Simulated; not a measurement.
# Zr2Cl: what a guessed cell relaxes into

The task: take a trial cell of Zr2Cl to zero force and stress.

Computed with an electronic-structure code (DFT PBE, scalar-relativistic, plane waves, PAW, unless a step's input says otherwise).

## 1. The structure to begin with

It takes space group Fm-3m (No. 225, cubic). Conventional cell: a = 6.422 Å, b = 6.422 Å, c = 6.422 Å, α = 90.00°, β = 90.00°, γ = 90.00°. Around Zr (site symmetry -43m) lie 4 Cl at 2.78 Å. Cl (site symmetry m-3m) has 8 Zr at 2.78 Å in its first shell of neighbours.

Structure file:

```cif
data_structure
_symmetry_space_group_name_H-M 'P 1'
_symmetry_Int_Tables_number 1
_cell_length_a 4.5413
_cell_length_b 4.5413
_cell_length_c 4.5413
_cell_angle_alpha 60.000
_cell_angle_beta 60.000
_cell_angle_gamma 60.000
_cell_volume 66.22
loop_
_atom_site_label
_atom_site_type_symbol
_atom_site_fract_x
_atom_site_fract_y
_atom_site_fract_z
_atom_site_occupancy
Zr1 Zr 0.25000 0.25000 0.25000 1
Zr2 Zr 0.75000 0.75000 0.75000 1
Cl1 Cl 0.50000 0.50000 0.50000 1
```

A structure generator made this guess: random cell by space group and Wyckoff sites (Fm-3m, No. 225). The dimensions are guesses.

## 2. The guess as it stands, on a coarse mesh

File input.yaml:

```yaml
crystal:
  lattice:
    - [0.0, 3.2111653, 3.2111653]
    - [3.2111653, 0.0, 3.2111653]
    - [3.2111653, 3.2111653, 0.0]
  atoms:
    - { symbol: Zr, position: [0.25, 0.25, 0.25] }
    - { symbol: Zr, position: [0.75, 0.75, 0.75] }
    - { symbol: Cl, position: [0.5, 0.5, 0.5] }
basis:
  ecutwfc: 420
kpoints:
  mp_grid: { grid: [6, 6, 6] }
hamiltonian:
  xc: pbe
scf:
  occupations: { method: gaussian, width: 0.1 }
  lower_state_search: "off"
output:
  forces: true
  stress: true
  eigenvalues: true
```

Run with:

```sh
> dft run input.yaml --threads 1 --pin off --max-ram 2560MiB --backend cpu --events-out ev --progress --plain --runs-dir out
```

The log of the run, shortened:

```text
Warning: RAYON_NUM_THREADS=1 ignored (pool sized by the plan → 1); use --threads N
[...]
Pseudopotentials: kind: paw
Pseudopotential: Zr, paw, valence charge 12, recommended cutoff 420 eV (normal), Zr.paw
Pseudopotential: Cl, paw, valence charge 7, recommended cutoff 420 eV (normal), Cl.paw
Functional definition: PBE
[...]
Crystal: 3 atoms, lattice volume = 66.224 Å³
Basis set: ecut = 420 eV, 1291 PW (Γ), exchange–correlation on 64×64×64 points (8 copies of the dense FFT grid, shifted against one another)
Bands: 20, of which v1, the nominal top of the filled ones, is band 16 counted from 1 (15 counted from 0)
Symmetry: 48 space group operations
Space group: Fm-3m (ITA 225), of the structure as read, at distance tolerance 4.0e-5 Å
k-points: 16 of 216
[...]
SCF iter   1: F=—  HF=-9446.827162 eV  |F-HF|=—  |Δ(HF+E_count)|=         —  Δρ=3.68e-3  dr2=4.00e-3  ethr=1.77e-3  ⟨swp⟩=4.9  Hψ=1364  notcnv=0
[...]
SCF iter   6: F=-9446.828774 eV  HF=-9446.828774 eV  |F-HF|=5.31e-8  |Δ(HF+E_count)|=   4.96e-8  Δρ=9.76e-6  dr2=9.12e-8  ethr=3.23e-10  ⟨swp⟩=4.6  Hψ=1060  notcnv=0
[...]
SCF converged after 6 iterations
Free energy (F): -9446.828774 eV
[...]
E sigma→0 (E₀):  -9446.821163 eV
Entropy (-TS):   -0.015222 eV (-5.074 meV/atom)
Fermi energy:    12.892889 eV
[...]
--- Forces (eV/Å), atoms counted from 1 ---
  atom   1  Zr    -0.00000000     0.00000000    -0.00000000
  atom   2  Zr    -0.00000000     0.00000000     0.00000000
  atom   3  Cl     0.00000000    -0.00000000    -0.00000000
[...]
--- Stress (GPa, compression-positive) ---
       -4.106966      -0.000000       0.000000
       -0.000000      -4.106966      -0.000000
        0.000000      -0.000000      -4.106966
  P = ⅓ Tr σ = -4.1070 GPa (-41.070 kbar)
--- Band table (eV; the first three rows and the last of 16) ---
  k-point 0: bands = ["-36.6675", "-36.5280", "-14.8564", "-14.8564", "-14.8564", "-14.4728", "-14.4728", "-14.4728", "-6.1296", "5.0019", "5.0019", "5.0019", "9.8444", "10.5383", "10.5383", "14.1721", "14.1721", "14.1721", "15.5461", "15.5461"]
[...]
```

It took 3 s on 1 thread of Intel Xeon at 2.50GHz (Skylake/Cascade Lake), shared host; peak memory 0.35 GiB.

From the probe: pressure -4.1 GPa, largest force 0.00 eV/Å, gap on this mesh none (metal). A guess like this is first relaxed loosely on the coarse mesh.

## 3. Coarse relaxation

input.yaml: that of step 2 with these lines changed.

```diff
@@ -22 +22,6 @@
   eigenvalues: true
+relax:
+  adjacent_minimum: "off"
+  f_tol: 0.04
+  max_steps: 70
+  cell: { stress_tol: 0.4 }
```

Run with:

```sh
> dft run input.yaml --threads 1 --pin off --max-ram 2560MiB --backend cpu --events-out ev --progress --plain --runs-dir out
```

The log of the run:

```text
Warning: RAYON_NUM_THREADS=1 ignored (pool sized by the plan → 1); use --threads N
Engine: dft, x86_64-unknown-linux-gnu
[... 4 set-up lines as earlier in the session ...]
  parameter kappa = 0.804
  parameter beta = 0.06672455060314922
  exchange = pbe_x(kappa = kappa, mu = beta*pi^2/3)
  correlation = pbe_c(beta = beta)
Crystal: 3 atoms, lattice volume = 66.224 Å³
Basis set: ecut = 420 eV, 1291 PW (Γ), exchange–correlation on 64×64×64 points (8 copies of the dense FFT grid, shifted against one another)
Bands: 20, of which v1, the nominal top of the filled ones, is band 16 counted from 1 (15 counted from 0)
[... 2 set-up lines as earlier in the session ...]
k-points: 16 of 216
Non-local potential: Zr, projectors of the file, l = 0: 3, l = 1: 2, l = 2: 2, l = 3: 2
Non-local potential: Cl, projectors of the file, l = 0: 2, l = 1: 2, l = 2: 2
PAW form: soft (Blöchl's): semilocal exchange-correlation on the pseudo side does not see the compensation charge
PAW one-centre angular grid: Zr, 590 points (default); XC on 64 Gauss nodes
PAW one-centre angular grid: Cl, 110 points (default); XC on 64 Gauss nodes
Initial density: superposition of atomic densities (neutral atoms: chi_scale 0, normalization atom), corrected by the library's trained network
Initial wavefunctions: pseudopotential atomic-orbital guess
Functional: x = pbe(κ = 0.804, μ = 0.2195149727645171), c = pbe(β = 0.06672455060314922)
SCF iter   1: F=—  HF=-9446.827162 eV  |F-HF|=—  |Δ(HF+E_count)|=         —  Δρ=3.68e-3  dr2=4.00e-3  ethr=1.77e-3  ⟨swp⟩=4.9  Hψ=1364  notcnv=0
preconditioner: auto → Kerker (q_TF=auto, 2.404 Å⁻¹)  [metal: Δε(μ)=0.047 eV  Ē_g=5.361 eV  σ=0.100 eV  W_gap=0.25  n_scr=14 (ndim 8)  ℏωp=16.5 eV  f_vac=0.000  D(μ)=3.04/eV (n_scr^D=26)]
SCF iter   2: F=—  HF=-9446.827483 eV  |F-HF|=—  |Δ(HF+E_count)|=   3.20e-4  Δρ=2.23e-3  dr2=1.59e-3  ethr=1.29e-5  ⟨swp⟩=2.1  Hψ=622  notcnv=0
SCF iter   3: F=—  HF=-9446.828778 eV  |F-HF|=—  |Δ(HF+E_count)|=   1.29e-3  Δρ=3.16e-4  dr2=5.68e-5  ethr=5.13e-6  ⟨swp⟩=2.3  Hψ=393  notcnv=0
SCF iter   4: F=—  HF=-9446.828773 eV  |F-HF|=—  |Δ(HF+E_count)|=   4.81e-6  Δρ=8.60e-5  dr2=4.95e-6  ethr=1.83e-7  ⟨swp⟩=2.2  Hψ=448  notcnv=0
SCF iter   5: F=—  HF=-9446.828774 eV  |F-HF|=—  |Δ(HF+E_count)|=   1.39e-6  Δρ=2.56e-5  dr2=5.19e-7  ethr=1.60e-8  ⟨swp⟩=2.1  Hψ=403  notcnv=0
SCF iter   6: F=-9446.828774 eV  HF=-9446.828774 eV  |F-HF|=5.31e-8  |Δ(HF+E_count)|=   4.96e-8  Δρ=9.76e-6  dr2=9.12e-8  ethr=3.23e-10  ⟨swp⟩=4.6  Hψ=1060  notcnv=0
SCF 1 converged in 6 iterations: F = -9446.828774 eV  dr2 = 9.12e-8
relax step   1: F+E_penalty+E_count = -9446.82877412 eV  Δ(F+E_penalty+E_count) = +0.000e0 eV  max|allowed force component| = 3.614e-18 eV/Å  Δτ_max = 0.0000 Å  P = -4.107 GPa  Ω = 66.224 Å³  (6 SCF iters, dr2 threshold 1.00e-7 eV, accepted)
Crystal: 3 atoms, lattice volume = 60.014 Å³
Basis set: ecut = 420 eV, 1211 PW (Γ), exchange–correlation on 64×64×64 points (8 copies of the dense FFT grid, shifted against one another)
Initial density: handed on by an earlier stage of this run
Initial wavefunctions: those handed on with the density
iter 1 solved again at ethr=2.41e-4 eV; its pass at ethr=3.10e-3 eV (dr2=7.48e-2 eV) is discarded
SCF iter   1: F=—  HF=-9446.883829 eV  |F-HF|=—  |Δ(HF+E_count)|=         —  Δρ=7.98e-3  dr2=7.55e-2  ethr=2.41e-4  ⟨swp⟩=1.0  Hψ=1850  notcnv=0
preconditioner: auto → Kerker (q_TF=auto, 2.444 Å⁻¹)  [metal: Δε(μ)=0.035 eV  Ē_g=5.666 eV  σ=0.100 eV  W_gap=0.19  n_scr=14 (ndim 8)  ℏωp=17.3 eV  f_vac=0.000  D(μ)=4.19/eV (n_scr^D=58)]
SCF iter   2: F=—  HF=-9446.865422 eV  |F-HF|=—  |Δ(HF+E_count)|=   1.84e-2  Δρ=3.50e-3  dr2=1.41e-2  ethr=2.41e-4  ⟨swp⟩=1.9  Hψ=365  notcnv=0
SCF iter   3: F=—  HF=-9446.861355 eV  |F-HF|=—  |Δ(HF+E_count)|=   4.07e-3  Δρ=1.08e-3  dr2=6.33e-4  ethr=4.56e-5  ⟨swp⟩=2.0  Hψ=419  notcnv=0
SCF iter   4: F=—  HF=-9446.861226 eV  |F-HF|=—  |Δ(HF+E_count)|=   1.30e-4  Δρ=1.38e-4  dr2=7.25e-6  ethr=2.04e-6  ⟨swp⟩=2.1  Hψ=428  notcnv=0
SCF iter   5: F=—  HF=-9446.861216 eV  |F-HF|=—  |Δ(HF+E_count)|=   9.82e-6  Δρ=2.73e-5  dr2=5.17e-7  ethr=2.34e-8  ⟨swp⟩=2.0  Hψ=442  notcnv=0
SCF iter   6: F=-9446.861216 eV  HF=-9446.861216 eV  |F-HF|=9.12e-9  |Δ(HF+E_count)|=   3.03e-8  Δρ=5.25e-6  dr2=2.90e-8  ethr=9.68e-10  ⟨swp⟩=5.2  Hψ=1430  notcnv=0
SCF 2 converged in 6 iterations: F = -9446.861216 eV  dr2 = 2.90e-8
relax step   2: F+E_penalty+E_count = -9446.86121590 eV  Δ(F+E_penalty+E_count) = -3.244e-2 eV  max|allowed force component| = 6.785e-17 eV/Å  Δτ_max = 0.0000 Å  P = +3.057 GPa  Ω = 60.014 Å³  energy of the carried Pulay correction = +5.707e-4 eV  (6 SCF iters, dr2 threshold 3.00e-7 eV, accepted)
Crystal: 3 atoms, lattice volume = 62.516 Å³
Basis set: ecut = 420 eV, 1243 PW (Γ), exchange–correlation on 64×64×64 points (8 copies of the dense FFT grid, shifted against one another)
iter 1 solved again at ethr=4.24e-5 eV; its pass at ethr=3.10e-3 eV (dr2=1.31e-2 eV) is discarded
SCF iter   1: F=—  HF=-9446.886070 eV  |F-HF|=—  |Δ(HF+E_count)|=         —  Δρ=3.24e-3  dr2=1.32e-2  ethr=4.24e-5  ⟨swp⟩=1.0  Hψ=1844  notcnv=0
preconditioner: auto → Kerker (q_TF=auto, 2.427 Å⁻¹)  [metal: Δε(μ)=0.069 eV  Ē_g=5.665 eV  σ=0.100 eV  W_gap=0.37  n_scr=14 (ndim 8)  ℏωp=16.9 eV  f_vac=0.000  D(μ)=3.22/eV (n_scr^D=26)]
SCF iter   2: F=—  HF=-9446.882840 eV  |F-HF|=—  |Δ(HF+E_count)|=   3.23e-3  Δρ=1.48e-3  dr2=2.69e-3  ethr=4.24e-5  ⟨swp⟩=1.9  Hψ=365  notcnv=0
SCF iter   3: F=—  HF=-9446.882065 eV  |F-HF|=—  |Δ(HF+E_count)|=   7.75e-4  Δρ=4.38e-4  dr2=1.02e-4  ethr=8.69e-6  ⟨swp⟩=2.0  Hψ=422  notcnv=0
SCF iter   4: F=—  HF=-9446.882035 eV  |F-HF|=—  |Δ(HF+E_count)|=   3.05e-5  Δρ=5.10e-5  dr2=1.23e-6  ethr=3.30e-7  ⟨swp⟩=2.7  Hψ=439  notcnv=0
SCF iter   5: F=-9446.882035 eV  HF=-9446.882035 eV  |F-HF|=1.11e-8  |Δ(HF+E_count)|=   5.51e-7  Δρ=1.06e-5  dr2=4.43e-8  ethr=9.68e-10  ⟨swp⟩=5.2  Hψ=1435  notcnv=0
SCF 3 converged in 5 iterations: F = -9446.882035 eV  dr2 = 4.43e-8
relax step   3: F+E_penalty+E_count = -9446.88203507 eV  Δ(F+E_penalty+E_count) = -2.082e-2 eV  max|allowed force component| = 4.742e-17 eV/Å  Δτ_max = 0.0000 Å  P = -0.260 GPa  Ω = 62.516 Å³  energy of the carried Pulay correction = +3.342e-4 eV  (5 SCF iters, dr2 threshold 3.00e-7 eV, accepted)
Basis set: ecut = 420 eV, 1243 PW (Γ), exchange–correlation on 60×60×60 points (8 copies of the dense FFT grid, shifted against one another)
Initial wavefunctions: pseudopotential atomic-orbital guess (no wavefunctions were taken with the density)
iter 1 solved again at ethr=6.87e-8 eV; its pass at ethr=3.10e-3 eV (dr2=2.13e-5 eV) is discarded
SCF iter   1: F=—  HF=-9446.881754 eV  |F-HF|=—  |Δ(HF+E_count)|=         —  Δρ=4.53e-5  dr2=1.65e-7  ethr=6.87e-8  ⟨swp⟩=3.1  Hψ=2414  notcnv=0
preconditioner: auto → Kerker (q_TF=auto, 2.427 Å⁻¹)  [metal: Δε(μ)=0.059 eV  Ē_g=5.620 eV  σ=0.100 eV  W_gap=0.32  n_scr=14 (ndim 8)  ℏωp=16.9 eV  f_vac=0.000  D(μ)=3.38/eV (n_scr^D=26)]
SCF iter   2: F=—  HF=-9446.881737 eV  |F-HF|=—  |Δ(HF+E_count)|=   1.77e-5  Δρ=2.40e-5  dr2=4.99e-8  ethr=5.31e-10  ⟨swp⟩=2.8  Hψ=587  notcnv=0
SCF iter   3: F=-9446.881737 eV  HF=-9446.881737 eV  |F-HF|=3.75e-10  |Δ(HF+E_count)|=   1.14e-7  Δρ=1.71e-6  dr2=1.70e-9  ethr=6.19e-12  ⟨swp⟩=3.6  Hψ=1384  notcnv=0
SCF 4 converged in 3 iterations: F = -9446.881737 eV  dr2 = 1.70e-9
relax step   4: F+E_penalty+E_count = -9446.88173686 eV  Δ(F+E_penalty+E_count) = +2.982e-4 eV  max|allowed force component| = 4.279e-17 eV/Å  Δτ_max = 0.0000 Å  P = -0.264 GPa  Ω = 62.516 Å³  stress off target by 2.64e-1 GPa  SCF on the basis re-selected at this cell (its energy is not comparable with the rows above)  (3 SCF iters)
basis re-selected at this cell: Δ(F+E_penalty+E_count) = +2.982e-4 eV, ΔP = -0.003 GPa vs the last step (what re-selecting the basis moved, of the pressure what is left beyond the Pulay correction that the steps carried, after the strain that the cell walked since its last selection, with what the two solves' SCF thresholds leave and, on support functions, any second-order correction that the steps lacked; it is no measure of the basis error at this ecutwfc). The dense FFT grid was sized anew with the basis: this SCF ran on 30×30×30 points, the steps before it on 32×32×32, so part of this shift can come from that change (see relax.cell in the input reference). This SCF's stress stands 2.64e-1 GPa from its target on what of the cell is left free (relax.cell.stress_tol is 4.00e-1 GPa) and its largest allowed force component is 4.28e-17 eV/Å (relax.f_tol is 4.00e-2 eV/Å): within both
SCF converged after 3 iterations
Free energy (F): -9446.881737 eV
Harris-Foulkes:  -9446.881737 eV  (|F-HF|=3.75e-10)
Internal energy: -9446.864845 eV  (E = F + TS)
E sigma→0 (E₀):  -9446.873291 eV
Entropy (-TS):   -0.016892 eV (-5.631 meV/atom)
Fermi energy:    13.822275 eV
--- Per-component energies (eV) ---
  E_band       = -195.515166
  E_kinetic    = 832.000503
  E_local      = -1522.253999  (includes V_loc(G=0)·N_el)
  E_nonlocal   = 191.466261
  E_hartree    = 483.530682
  E_xc         = -431.024971
  E_vxc        = -505.045734  (∫ρ·V_xc dr)
  E_paw        = -6568.245119  (= ΣΔE_a)
  E_vpaw       = -158.743675  (= ΣTr[D̂ρ^β])
  E_aug_tail   = 0.000140  (compensation charges beyond the density's cutoff)
  E_ewald      = -2432.338341
  E_smearing   = -0.016892  (= −TS)
  E_closure    = 0.000000  (closes the sum)
  Σ components = -9446.881737   (vs F -9446.881737, Δ=0.00e0)
--- Forces (eV/Å), atoms counted from 1 ---
  atom   1  Zr    -0.00000000    -0.00000000    -0.00000000
  atom   2  Zr     0.00000000     0.00000000     0.00000000
  atom   3  Cl     0.00000000    -0.00000000    -0.00000000
  max |Σ_I F_I| component: 1.85e-17 eV/Å
--- Stress (GPa, compression-positive) ---
       -0.263742      -0.000000      -0.000000
       -0.000000      -0.263742      -0.000000
       -0.000000      -0.000000      -0.263742
  P = ⅓ Tr σ = -0.2637 GPa (-2.637 kbar)
--- Band table (eV; the first three rows and the last of 16) ---
  k-point 0: bands = ["-35.6623", "-35.4845", "-13.8966", "-13.8966", "-13.8966", "-13.4387", "-13.4387", "-13.4387", "-5.4942", "5.5897", "5.5897", "5.5897", "10.8089", "11.2493", "11.2493", "15.2193", "15.2193", "15.2193", "16.6058", "16.6058"]
  k-point 1: bands = ["-35.6501", "-35.4961", "-13.8790", "-13.8695", "-13.8695", "-13.4940", "-13.4731", "-13.4731", "-5.4251", "5.5491", "5.6748", "5.6748", "11.4821", "11.5093", "11.5093", "14.2974", "14.9883", "14.9883", "16.6323", "16.6323"]
  k-point 2: bands = ["-35.6168", "-35.5279", "-13.8310", "-13.7932", "-13.7932", "-13.6150", "-13.5640", "-13.5640", "-5.2929", "5.5801", "5.8546", "5.8546", "12.2482", "12.2482", "12.4543", "14.1270", "14.4599", "14.4599", "15.4453", "15.4793"]
  k-point 15: bands = ["-35.5858", "-35.5563", "-14.1255", "-14.0232", "-13.8455", "-13.5347", "-13.3591", "-13.3297", "-5.1689", "5.4709", "6.0041", "6.2579", "11.2689", "12.1503", "12.4854", "13.9820", "14.4377", "14.8788", "15.0626", "15.9904"]
--- Relaxed structure (3 steps of the walk, 3 accepted, 1 SCFs on fresh bases) ---
  F+E_penalty+E_count = -9446.88173686 eV   max|allowed force component| = 4.279e-17 eV/Å   (the final SCF, on the basis selected at the relaxed cell)
  cell:  # Å, volume = 62.5156 Å³
    - [1.5286116098686771e-33, 3.1500645706034396, 3.1500645706034396]
    - [3.1500645706034396, 6.114446439474709e-34, 3.1500645706034396]
    - [3.1500645706034396, 3.1500645706034396, 0.0]
  atoms:
    - { symbol: Zr, position: [0.25, 0.25, 0.25] }
    - { symbol: Zr, position: [0.7500000000000001, 0.7500000000000001, 0.7500000000000001] }
    - { symbol: Cl, position: [0.5, 0.5, 0.5] }
```

Run time: 11 s. Hardware: 1 thread of Intel Xeon at 2.50GHz (Skylake/Cascade Lake), shared host; peak memory 0.36 GiB.

Step by step:

| step | energy from step 1 (eV/cell) | largest force component (eV/Å) | pressure (GPa) | volume (Å³) |
| --- | --- | --- | --- | --- |
| 1 | 0.0000 | 0.0000 | -4.11 | 66.22 |
| 2 | -0.0324 | 0.0000 | 3.06 | 60.01 |
| 3 | -0.0533 | 0.0000 | -0.26 | 62.52 |
| 4 | -0.0530 | 0.0000 | -0.26 | 62.52 |

Step 1 is the start. Step 4 repeats the geometry before it on a plane-wave basis chosen anew for that cell, so its energy need not be comparable with the rows above.

Lengths and angles in the start's conventional setting:

|  | before | after | change |
| --- | --- | --- | --- |
| a (Å) | 6.422 | 6.300 | -1.9 % |
| b (Å) | 6.422 | 6.300 | -1.9 % |
| c (Å) | 6.422 | 6.300 | -1.9 % |
| volume (Å³/atom) | 22.07 | 20.84 | -5.6 % |
| shortest distance (Å) | 2.781 | 2.728 | -1.9 % |
| space group (0.01 Å) | Fm-3m | Fm-3m | same |

The run keeps the 48 symmetry operations of the start, so it could not have lowered the symmetry.

## 4. Spin check on a coarse mesh

File input.yaml:

```yaml
crystal:
  lattice:
    - [0.0, 3.1500645706, 3.1500645706]
    - [3.1500645706, 0.0, 3.1500645706]
    - [3.1500645706, 3.1500645706, 0.0]
  atoms:
    - { symbol: Zr, position: [0.25, 0.25, 0.25], spin: 1.0 }
    - { symbol: Zr, position: [0.75, 0.75, 0.75], spin: 1.0 }
    - { symbol: Cl, position: [0.5, 0.5, 0.5] }
basis:
  ecutwfc: 420
kpoints:
  mp_grid: { grid: [6, 6, 6] }
hamiltonian:
  xc: pbe
scf:
  occupations: { method: gaussian, width: 0.1 }
  lower_state_search: "off"
output:
  forces: true
  stress: true
  eigenvalues: true
  populations: true
magnetization:
  spin_polarized: true
```

Run with:

```sh
> dft run input.yaml --threads 1 --pin off --max-ram 2560MiB --backend cpu --events-out ev --progress --plain --runs-dir out
```

The log of the run, shortened:

```text
[...]
SCF converged after 13 iterations
Magnetization: 0.0000 μB (15.5000 up, 15.5000 down)
Absolute magnetization: 0.0000 μB (∫|ρ↑−ρ↓|, with the PAW one-centre terms)
Spin contamination: 0.0000 ħ² per cell (⟨S²⟩ above its minimum at these occupations)
Per-site moments (μB) at R_I (Å): [(4.905708747871274e-7, 1.1253148259516292), (4.905708749219678e-7, 1.1253148259516292), (1.770130692492702e-7, 1.1253148259516292)]
Free energy (F): -9446.881737 eV
[...]
E sigma→0 (E₀):  -9446.873291 eV
Entropy (-TS):   -0.016892 eV (-5.631 meV/atom)
Fermi energy:    13.822275 eV
[...]
--- Forces (eV/Å), atoms counted from 1 ---
  atom   1  Zr    -0.00000000     0.00000000     0.00000000
  atom   2  Zr     0.00000000    -0.00000000    -0.00000000
  atom   3  Cl     0.00000000    -0.00000000     0.00000000
[...]
--- Stress (GPa, compression-positive) ---
       -0.263699      -0.000000      -0.000000
       -0.000000      -0.263699       0.000000
       -0.000000       0.000000      -0.263699
  P = ⅓ Tr σ = -0.2637 GPa (-2.637 kbar)
--- Band table (eV; the first three rows and the last of 32) ---
  k-point 0 ↑: bands = ["-35.6624", "-35.4845", "-13.8966", "-13.8966", "-13.8966", "-13.4387", "-13.4387", "-13.4387", "-5.4941", "5.5897", "5.5897", "5.5897", "10.8089", "11.2493", "11.2493", "15.2193", "15.2193", "15.2193", "16.6058", "16.6058", "16.6058"]
[...]
--- Löwdin populations: 3 sites ---
  site symbol       q [e]    m [muB]
     0     Zr     11.9168     0.0000
     1     Zr     11.9168     0.0000
     2     Cl      6.8762     0.0000
  spilling = 0.009359 (of n_electrons = 31.000000)
```

It took 8.8 s on 1 thread of Intel Xeon at 2.50GHz (Skylake/Cascade Lake), shared host; peak memory 0.36 GiB.

Per atom:

```
atom  Löwdin electrons
 Zr1             11.92
 Zr2             11.92
 Cl3              6.88
```

The Löwdin counts miss 0.29 of the 31 electrons, which the atomic orbitals do not span, so they are no charges.

The same cell is solved with trial moments on Zr. The largest site moment that stays is 0.00 μB and the cell's total 0.00 μB. The workflow keeps spin only above 0.25 μB on a site, so the next run goes without spin.

[end of part 1 of 2]
